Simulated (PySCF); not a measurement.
# CH3ClGeO2, a complex of two parts: interaction energy and NMR shifts, part 2 of 4

PySCF 2.14.0. Atoms count from 0, parts from 1. The steps go on from the part before.

## 6. Counterpoise and decomposition: 3.24 Å

What the job is given:

```
{"job": {"kind": "inter", "xc": "B3LYP", "basis": "def2-SVPD", "disp": "d4"}, "charge": 0, "multiplicity": 1, "parts": [{"atoms": "0-4", "charge": 0, "multiplicity": 1}, {"atoms": "5-7", "charge": 0, "multiplicity": 1}]}
Ge     0.070608    -0.029521     0.030329
Cl     1.807772    -0.423755     1.138592
H      0.393297    -0.243206    -1.416259
H     -0.330238     1.392556     0.282146
H     -0.991639    -0.976686     0.496290
O     -4.399970     1.323611    -2.901551
C     -3.499995     0.952920    -2.303337
O     -2.598406     0.579745    -1.704898
```

Method: B3LYP-D4/def2-SVPD interaction energy, counterpoise and uncorrected, gas phase.

Standard output:

```text
part 1, own basis, geometry of the cluster: E = -2538.6946849938 (as before)

part 2, own basis, geometry of the cluster: E = -188.4561934717 (as before)

part 1, own basis, relaxed alone: E = -2538.6937751159 (as before)

part 2, own basis, relaxed alone: E = -188.4562121214 (as before)

cluster
final grid: 74528 points
cycle   1  E = -2727.1527154291  dE = -1.884e-03  |g| = 2.019e-02  |ddm| = 2.448e+00
cycle   2  E = -2727.1523486986  dE =  3.667e-04  |g| = 4.882e-02  |ddm| = 1.221e-01
cycle   3  E = -2727.1528025646  dE = -4.539e-04  |g| = 3.296e-03  |ddm| = 3.724e-02
cycle   4  E = -2727.1528048480  dE = -2.283e-06  |g| = 1.336e-03  |ddm| = 5.188e-03
cycle   5  E = -2727.1528051691  dE = -3.211e-07  |g| = 3.913e-04  |ddm| = 1.764e-03
cycle   6  E = -2727.1528051933  dE = -2.416e-08  |g| = 1.245e-04  |ddm| = 4.676e-04
cycle   7  E = -2727.1528051962  dE = -2.877e-09  |g| = 3.312e-05  |ddm| = 1.868e-04
cycle   8  E = -2727.1528051964  dE = -2.028e-10  |g| = 6.183e-06  |ddm| = 5.292e-05
converged SCF energy = -2727.1528051964

part 1 in the basis of the cluster
final grid: 74528 points
cycle   1  E = -2538.6955251361  dE = -8.414e-04  |g| = 1.616e-03  |ddm| = 2.261e+00
cycle   2  E = -2538.6955259015  dE = -7.654e-07  |g| = 1.134e-03  |ddm| = 9.194e-02
cycle   3  E = -2538.6955261929  dE = -2.914e-07  |g| = 4.356e-04  |ddm| = 4.562e-03
cycle   4  E = -2538.6955262184  dE = -2.548e-08  |g| = 1.051e-04  |ddm| = 1.208e-03
cycle   5  E = -2538.6955262207  dE = -2.298e-09  |g| = 1.042e-05  |ddm| = 1.859e-04
cycle   6  E = -2538.6955262207  dE = -1.410e-11  |g| = 3.056e-06  |ddm| = 2.485e-05
converged SCF energy = -2538.6955262207

part 2 in the basis of the cluster
final grid: 74528 points
cycle   1  E = -188.4567084717  dE = -5.151e-04  |g| = 9.714e-04  |ddm| = 6.628e-01
cycle   2  E = -188.4567087362  dE = -2.645e-07  |g| = 5.387e-04  |ddm| = 1.591e-02
cycle   3  E = -188.4567087550  dE = -1.883e-08  |g| = 4.632e-04  |ddm| = 9.180e-04
cycle   4  E = -188.4567087920  dE = -3.694e-08  |g| = 9.227e-05  |ddm| = 4.205e-04
cycle   5  E = -188.4567087932  dE = -1.205e-09  |g| = 4.887e-05  |ddm| = 1.056e-04
cycle   6  E = -188.4567087936  dE = -4.444e-10  |g| = 3.502e-06  |ddm| = 3.633e-05
converged SCF energy = -188.4567087936

Interaction energy (kcal/mol)
  counterpoise       -1.383
  uncorrected        -2.235
  dispersion part    -1.025
  deformation        -0.560
  binding            -1.943

Decomposition of the uncorrected value (kcal/mol)
  electrostatic      -1.562
  Pauli               1.591
  orbital            -1.238
  dispersion         -1.025

Charge of each part in the cluster: -0.005 0.005
```

It took 29 s on 1 thread of Intel Xeon at 2.70GHz, shared host; peak memory 0.59 GiB.

Counterpoise interaction energy: -1.38 kcal/mol.

## 7. NMR shieldings: PBE0/pcSseg-1, 3.24 Å

What the job is given:

```
{"job": {"kind": "nmr", "xc": "PBE0", "basis": "pcSseg-1", "pop": false}, "charge": 0, "multiplicity": 1, "parts": [{"atoms": "0-4", "charge": 0, "multiplicity": 1}, {"atoms": "5-7", "charge": 0, "multiplicity": 1}]}
Ge     0.070608    -0.029521     0.030329
Cl     1.807772    -0.423755     1.138592
H      0.393297    -0.243206    -1.416259
H     -0.330238     1.392556     0.282146
H     -0.991639    -0.976686     0.496290
O     -4.399970     1.323611    -2.901551
C     -3.499995     0.952920    -2.303337
O     -2.598406     0.579745    -1.704898
```

With the program's defaults for keys left out, this is: GIAO PBE0/pcSseg-1 NMR shielding, non-relativistic, gas phase.

Standard output:

```text
coarse grid: 36688 points
cycle   1  E = -2726.5770466025  dE =  8.377e-02  |g| = 1.203e+00  |ddm| = 2.671e+00
cycle   2  E = -2726.3628972307  dE =  2.141e-01  |g| = 1.631e+00  |ddm| = 1.297e+00
cycle   3  E = -2726.7447467419  dE = -3.818e-01  |g| = 1.804e-01  |ddm| = 8.041e-01
cycle   4  E = -2726.7489094813  dE = -4.163e-03  |g| = 8.021e-02  |ddm| = 1.070e-01
cycle   5  E = -2726.7496112015  dE = -7.017e-04  |g| = 3.192e-02  |ddm| = 4.708e-02
cycle   6  E = -2726.7497908050  dE = -1.796e-04  |g| = 3.981e-03  |ddm| = 1.596e-02
cycle   7  E = -2726.7497936723  dE = -2.867e-06  |g| = 8.512e-04  |ddm| = 3.419e-03
final grid: 74528 points
cycle   8  E = -2726.7497820480  dE = -2.166e-08  |g| = 9.024e-04  |ddm| = 1.570e-03
cycle   9  E = -2726.7497819357  dE =  1.123e-07  |g| = 1.242e-03  |ddm| = 1.625e-03
cycle  10  E = -2726.7497822199  dE = -2.841e-07  |g| = 2.385e-04  |ddm| = 8.469e-04
cycle  11  E = -2726.7497822298  dE = -9.953e-09  |g| = 7.496e-05  |ddm| = 1.533e-04
cycle  12  E = -2726.7497822307  dE = -9.004e-10  |g| = 1.008e-05  |ddm| = 3.592e-05
converged SCF energy = -2726.7497822307

GIAO shielding tensors (ppm)
atom      isotropic    diamagn.    paramagn.     s11        s22        s33       span
  0 Ge    1434.698    2755.711   -1321.013   1336.379   1338.337   1629.377    292.998
  1 Cl    1081.498    1148.346     -66.848   1035.361   1104.033   1105.100     69.739
  2 H       26.902      28.220      -1.318     19.042     23.780     37.885     18.843
  3 H       26.891      28.396      -1.505     19.079     23.746     37.848     18.769
  4 H       26.903      28.129      -1.226     19.053     23.760     37.896     18.843
  5 O      219.246     397.852    -178.606    121.063    121.165    415.511    294.448
  6 C       57.225     260.792    -203.568    -58.218    -58.195    288.087    346.304
  7 O      228.020     398.151    -170.131    132.659    132.746    418.655    285.996
```

Wall time 19 s (1 thread of Intel Xeon at 2.70GHz, shared host); peak memory 0.79 GiB.

The references, computed at this level on geometries of the same kind, shield at (ppm): ¹H TMS 31.72, ¹³C TMS 186.9, ¹⁷O H2O 336.1, ⁷³Ge GeMe4 1331, ³⁵Cl HCl 950. Their shielding less the atom's gives the shift. The references are single molecules in the gas phase, so shifts against H2O, NH3, PH3, H3PO4 or CFCl3 are not on the usual liquid scales and can be off by tens of ppm.

```
atoms                           environment  σ (ppm)  δ (ppm)
   C6                  carbon bonded to 2 O     57.2    129.7
   H3  hydrogen on a germanium bonded to Cl    26.89     4.83
   H2  hydrogen on a germanium bonded to Cl    26.90     4.81
   H4  hydrogen on a germanium bonded to Cl    26.90     4.81
  Ge0           germanium bonded to Cl, 3 H     1435     -104
  Cl1                 chlorine bonded to Ge     1081     -132
   O5                    oxygen bonded to C    219.2    116.8
   O7                    oxygen bonded to C    228.0    108.1
```

## 8. Interaction energy: 2.80 Å

What the job is given:

```
{"job": {"kind": "inter", "xc": "B3LYP", "basis": "def2-SVPD", "disp": "d4"}, "charge": 0, "multiplicity": 1, "parts": [{"atoms": "0-4", "charge": 0, "multiplicity": 1}, {"atoms": "5-7", "charge": 0, "multiplicity": 1}]}
Ge     0.070608    -0.029521     0.030329
Cl     1.807772    -0.423755     1.138592
H      0.393297    -0.243206    -1.416259
H     -0.330238     1.392556     0.282146
H     -0.991639    -0.976686     0.496290
O     -4.036013     1.240529    -2.664929
C     -3.136039     0.869838    -2.066715
O     -2.234450     0.496663    -1.468276
```

Level: B3LYP-D4/def2-SVPD interaction energy, counterpoise and uncorrected, gas phase.

Standard output:

```text
part 1, own basis, geometry of the cluster: E = -2538.6946849938 (as before)

part 2, own basis, geometry of the cluster: E = -188.4561934717 (as before)

part 1, own basis, relaxed alone: E = -2538.6937751159 (as before)

part 2, own basis, relaxed alone: E = -188.4562121214 (as before)

cluster
final grid: 74528 points
cycle   1  E = -2727.1503879801  dE = -4.411e-03  |g| = 2.441e-02  |ddm| = 2.722e+00
cycle   2  E = -2727.1500057087  dE =  3.823e-04  |g| = 5.225e-02  |ddm| = 1.719e-01
cycle   3  E = -2727.1505206381  dE = -5.149e-04  |g| = 7.085e-03  |ddm| = 4.556e-02
cycle   4  E = -2727.1505301943  dE = -9.556e-06  |g| = 1.782e-03  |ddm| = 8.450e-03
cycle   5  E = -2727.1505307435  dE = -5.492e-07  |g| = 6.786e-04  |ddm| = 3.159e-03
cycle   6  E = -2727.1505308157  dE = -7.217e-08  |g| = 2.051e-04  |ddm| = 6.640e-04
cycle   7  E = -2727.1505308226  dE = -6.922e-09  |g| = 6.391e-05  |ddm| = 2.496e-04
cycle   8  E = -2727.1505308234  dE = -7.967e-10  |g| = 8.075e-06  |ddm| = 9.413e-05
converged SCF energy = -2727.1505308234

part 1 in the basis of the cluster
final grid: 74528 points
cycle   1  E = -2538.6958135223  dE = -1.130e-03  |g| = 2.054e-03  |ddm| = 2.409e+00
cycle   2  E = -2538.6958144600  dE = -9.377e-07  |g| = 1.663e-03  |ddm| = 9.994e-02
cycle   3  E = -2538.6958150804  dE = -6.204e-07  |g| = 4.890e-04  |ddm| = 6.030e-03
cycle   4  E = -2538.6958151065  dE = -2.614e-08  |g| = 1.320e-04  |ddm| = 1.484e-03
cycle   5  E = -2538.6958151104  dE = -3.895e-09  |g| = 1.513e-05  |ddm| = 2.591e-04
cycle   6  E = -2538.6958151105  dE = -8.959e-11  |g| = 3.873e-06  |ddm| = 3.270e-05
converged SCF energy = -2538.6958151105

part 2 in the basis of the cluster
final grid: 74528 points
cycle   1  E = -188.4570222633  dE = -8.306e-04  |g| = 1.505e-03  |ddm| = 9.287e-01
cycle   2  E = -188.4570227510  dE = -4.877e-07  |g| = 9.774e-04  |ddm| = 2.368e-02
cycle   3  E = -188.4570228473  dE = -9.633e-08  |g| = 7.133e-04  |ddm| = 1.542e-03
cycle   4  E = -188.4570229332  dE = -8.589e-08  |g| = 1.586e-04  |ddm| = 6.742e-04
cycle   5  E = -188.4570229366  dE = -3.373e-09  |g| = 9.069e-05  |ddm| = 1.912e-04
cycle   6  E = -188.4570229381  dE = -1.532e-09  |g| = 5.366e-06  |ddm| = 6.645e-05
cycle   7  E = -188.4570229381  dE = -6.196e-12  |g| = 3.447e-07  |ddm| = 5.245e-06
converged SCF energy = -188.4570229381

Interaction energy (kcal/mol)
  counterpoise       -0.003
  uncorrected        -1.234
  dispersion part    -1.451
  deformation        -0.560
  binding            -0.563

Decomposition of the uncorrected value (kcal/mol)
  electrostatic      -4.445
  Pauli               7.519
  orbital            -2.857
  dispersion         -1.451

Charge of each part in the cluster: -0.013 0.013
```

Wall time 30 s (1 thread of Intel Xeon at 2.70GHz, shared host); peak memory 0.59 GiB.

In short: 0.00 kcal/mol with counterpoise, basis-set superposition error 1.23.

## 9. NMR shieldings: PBE0/pcSseg-1, 2.80 Å

What the job is given:

```
{"job": {"kind": "nmr", "xc": "PBE0", "basis": "pcSseg-1", "pop": false}, "charge": 0, "multiplicity": 1, "parts": [{"atoms": "0-4", "charge": 0, "multiplicity": 1}, {"atoms": "5-7", "charge": 0, "multiplicity": 1}]}
Ge     0.070608    -0.029521     0.030329
Cl     1.807772    -0.423755     1.138592
H      0.393297    -0.243206    -1.416259
H     -0.330238     1.392556     0.282146
H     -0.991639    -0.976686     0.496290
O     -4.036013     1.240529    -2.664929
C     -3.136039     0.869838    -2.066715
O     -2.234450     0.496663    -1.468276
```

Method: GIAO PBE0/pcSseg-1 NMR shielding, non-relativistic, gas phase.

Standard output:

```text
coarse grid: 36688 points
cycle   1  E = -2726.5773144111  dE =  1.070e-01  |g| = 1.197e+00  |ddm| = 2.674e+00
cycle   2  E = -2726.3654123423  dE =  2.119e-01  |g| = 1.623e+00  |ddm| = 1.304e+00
cycle   3  E = -2726.7423297376  dE = -3.769e-01  |g| = 1.906e-01  |ddm| = 8.079e-01
cycle   4  E = -2726.7468069624  dE = -4.477e-03  |g| = 9.075e-02  |ddm| = 1.175e-01
cycle   5  E = -2726.7477779004  dE = -9.709e-04  |g| = 3.868e-02  |ddm| = 5.411e-02
cycle   6  E = -2726.7480375277  dE = -2.596e-04  |g| = 3.514e-03  |ddm| = 1.907e-02
cycle   7  E = -2726.7480397997  dE = -2.272e-06  |g| = 8.329e-04  |ddm| = 3.426e-03
final grid: 74528 points
cycle   8  E = -2726.7480241610  dE = -2.362e-08  |g| = 8.861e-04  |ddm| = 1.604e-03
cycle   9  E = -2726.7480240793  dE =  8.169e-08  |g| = 1.175e-03  |ddm| = 1.611e-03
cycle  10  E = -2726.7480243341  dE = -2.548e-07  |g| = 1.655e-04  |ddm| = 8.190e-04
cycle  11  E = -2726.7480243390  dE = -4.817e-09  |g| = 5.592e-05  |ddm| = 1.138e-04
cycle  12  E = -2726.7480243395  dE = -5.043e-10  |g| = 1.041e-05  |ddm| = 2.819e-05
converged SCF energy = -2726.7480243395

GIAO shielding tensors (ppm)
atom      isotropic    diamagn.    paramagn.     s11        s22        s33       span
  0 Ge    1442.057    2755.392   -1313.335   1347.404   1348.627   1630.138    282.734
  1 Cl    1065.215    1148.380     -83.165   1034.761   1079.856   1081.029     46.268
  2 H       26.917      28.181      -1.264     18.732     24.414     37.605     18.872
  3 H       26.901      28.394      -1.493     18.775     24.374     37.554     18.778
  4 H       26.926      28.070      -1.144     18.765     24.372     37.640     18.876
  5 O      217.709     397.726    -180.017    118.970    119.227    414.929    295.960
  6 C       57.997     260.787    -202.789    -57.041    -57.015    288.047    345.088
  7 O      226.852     398.545    -171.693    130.060    130.255    420.242    290.181
```

Run time: 15 s. Hardware: 1 thread of Intel Xeon at 2.70GHz, shared host; peak memory 0.8 GiB.

In short: δ C6 128.9, Ge0 -111, Cl1 -115, O5 118.4, H3 4.82, H2 4.80 ppm.

## 10. Counterpoise and decomposition: 3.68 Å

What the job is given:

```
{"job": {"kind": "inter", "xc": "B3LYP", "basis": "def2-SVPD", "disp": "d4"}, "charge": 0, "multiplicity": 1, "parts": [{"atoms": "0-4", "charge": 0, "multiplicity": 1}, {"atoms": "5-7", "charge": 0, "multiplicity": 1}]}
Ge     0.070608    -0.029521     0.030329
Cl     1.807772    -0.423755     1.138592
H      0.393297    -0.243206    -1.416259
H     -0.330238     1.392556     0.282146
H     -0.991639    -0.976686     0.496290
O     -4.763926     1.406692    -3.138173
C     -3.863952     1.036001    -2.539959
O     -2.962363     0.662826    -1.941520
```

Level: B3LYP-D4/def2-SVPD interaction energy, counterpoise and uncorrected, gas phase.

Standard output:

```text
part 1, own basis, geometry of the cluster: E = -2538.6946849938 (as before)

part 2, own basis, geometry of the cluster: E = -188.4561934717 (as before)

part 1, own basis, relaxed alone: E = -2538.6937751159 (as before)

part 2, own basis, relaxed alone: E = -188.4562121214 (as before)

cluster
final grid: 74528 points
cycle   1  E = -2727.1525189179  dE = -1.075e-03  |g| = 1.644e-02  |ddm| = 1.747e+00
cycle   2  E = -2727.1522617825  dE =  2.571e-04  |g| = 4.056e-02  |ddm| = 8.099e-02
cycle   3  E = -2727.1525752192  dE = -3.134e-04  |g| = 2.271e-03  |ddm| = 2.970e-02
cycle   4  E = -2727.1525763888  dE = -1.170e-06  |g| = 9.434e-04  |ddm| = 3.637e-03
cycle   5  E = -2727.1525765478  dE = -1.590e-07  |g| = 2.526e-04  |ddm| = 1.062e-03
cycle   6  E = -2727.1525765594  dE = -1.155e-08  |g| = 7.065e-05  |ddm| = 3.249e-04
cycle   7  E = -2727.1525765604  dE = -9.759e-10  |g| = 2.031e-05  |ddm| = 1.304e-04
converged SCF energy = -2727.1525765604

part 1 in the basis of the cluster
final grid: 74528 points
cycle   1  E = -2538.6953303796  dE = -6.470e-04  |g| = 1.419e-03  |ddm| = 1.574e+00
cycle   2  E = -2538.6953310649  dE = -6.852e-07  |g| = 8.321e-04  |ddm| = 6.027e-02
cycle   3  E = -2538.6953312236  dE = -1.588e-07  |g| = 3.997e-04  |ddm| = 2.959e-03
cycle   4  E = -2538.6953312503  dE = -2.665e-08  |g| = 9.381e-05  |ddm| = 7.524e-04
cycle   5  E = -2538.6953312518  dE = -1.501e-09  |g| = 7.351e-06  |ddm| = 1.372e-04
cycle   6  E = -2538.6953312518  dE = -1.182e-11  |g| = 2.681e-06  |ddm| = 1.746e-05
converged SCF energy = -2538.6953312518

part 2 in the basis of the cluster
final grid: 74528 points
cycle   1  E = -188.4565363877  dE = -3.460e-04  |g| = 6.631e-04  |ddm| = 5.852e-01
cycle   2  E = -188.4565365228  dE = -1.352e-07  |g| = 2.757e-04  |ddm| = 1.281e-02
cycle   3  E = -188.4565365243  dE = -1.425e-09  |g| = 2.791e-04  |ddm| = 5.758e-04
cycle   4  E = -188.4565365379  dE = -1.368e-08  |g| = 5.887e-05  |ddm| = 2.513e-04
cycle   5  E = -188.4565365385  dE = -5.488e-10  |g| = 2.348e-05  |ddm| = 5.939e-05
converged SCF energy = -188.4565365385

Interaction energy (kcal/mol)
  counterpoise       -1.090
  uncorrected        -1.714
  dispersion part    -0.645
  deformation        -0.560
  binding            -1.649

Decomposition of the uncorrected value (kcal/mol)
  electrostatic      -0.713
  Pauli               0.355
  orbital            -0.711
  dispersion         -0.645

Charge of each part in the cluster: -0.002 0.002
```

Run time: 26 s. Hardware: 1 thread of Intel Xeon at 2.70GHz, shared host; peak memory 0.6 GiB.

Counterpoise interaction energy: -1.09 kcal/mol.

## 11. Shielding tensors: PBE0/pcSseg-1, 3.68 Å

What the job is given:

```
{"job": {"kind": "nmr", "xc": "PBE0", "basis": "pcSseg-1", "pop": false}, "charge": 0, "multiplicity": 1, "parts": [{"atoms": "0-4", "charge": 0, "multiplicity": 1}, {"atoms": "5-7", "charge": 0, "multiplicity": 1}]}
Ge     0.070608    -0.029521     0.030329
Cl     1.807772    -0.423755     1.138592
H      0.393297    -0.243206    -1.416259
H     -0.330238     1.392556     0.282146
H     -0.991639    -0.976686     0.496290
O     -4.763926     1.406692    -3.138173
C     -3.863952     1.036001    -2.539959
O     -2.962363     0.662826    -1.941520
```

Method: GIAO PBE0/pcSseg-1 NMR shielding, non-relativistic, gas phase.

Standard output:

```text
coarse grid: 36688 points
cycle   1  E = -2726.5755241012  dE =  7.733e-02  |g| = 1.205e+00  |ddm| = 2.670e+00
cycle   2  E = -2726.3598359864  dE =  2.157e-01  |g| = 1.635e+00  |ddm| = 1.290e+00
cycle   3  E = -2726.7446592705  dE = -3.848e-01  |g| = 1.756e-01  |ddm| = 8.010e-01
cycle   4  E = -2726.7486962557  dE = -4.037e-03  |g| = 7.463e-02  |ddm| = 1.018e-01
cycle   5  E = -2726.7492965144  dE = -6.003e-04  |g| = 2.535e-02  |ddm| = 4.252e-02
cycle   6  E = -2726.7494093525  dE = -1.128e-04  |g| = 4.616e-03  |ddm| = 1.329e-02
cycle   7  E = -2726.7494131654  dE = -3.813e-06  |g| = 8.698e-04  |ddm| = 3.484e-03
final grid: 74528 points
cycle   8  E = -2726.7493831271  dE = -9.411e-09  |g| = 9.466e-04  |ddm| = 1.538e-03
cycle   9  E = -2726.7493829529  dE =  1.743e-07  |g| = 1.396e-03  |ddm| = 1.672e-03
cycle  10  E = -2726.7493833051  dE = -3.522e-07  |g| = 3.075e-04  |ddm| = 9.002e-04
cycle  11  E = -2726.7493833225  dE = -1.741e-08  |g| = 7.400e-05  |ddm| = 1.916e-04
cycle  12  E = -2726.7493833233  dE = -8.508e-10  |g| = 9.863e-06  |ddm| = 3.485e-05
converged SCF energy = -2726.7493833233

GIAO shielding tensors (ppm)
atom      isotropic    diamagn.    paramagn.     s11        s22        s33       span
  0 Ge    1433.155    2755.773   -1322.618   1334.163   1336.392   1628.909    294.746
  1 Cl    1086.942    1148.325     -61.384   1035.509   1112.160   1113.156     77.648
  2 H       26.872      28.208      -1.336     19.209     23.350     38.057     18.848
  3 H       26.862      28.354      -1.492     19.241     23.319     38.025     18.784
  4 H       26.870      28.131      -1.261     19.211     23.341     38.057     18.845
  5 O      220.082     397.953    -177.871    122.348    122.407    415.491    293.143
  6 C       56.940     260.844    -203.905    -58.543    -58.521    287.883    346.426
  7 O      227.281     398.200    -170.920    132.117    132.156    417.569    285.452
```

It took 17 s on 1 thread of Intel Xeon at 2.70GHz, shared host; peak memory 0.8 GiB.

In short: δ C6 130.0, Ge0 -102, Cl1 -137, O5 116.0, H3 4.86, H4 4.85 ppm.

[end of part 2 of 4]
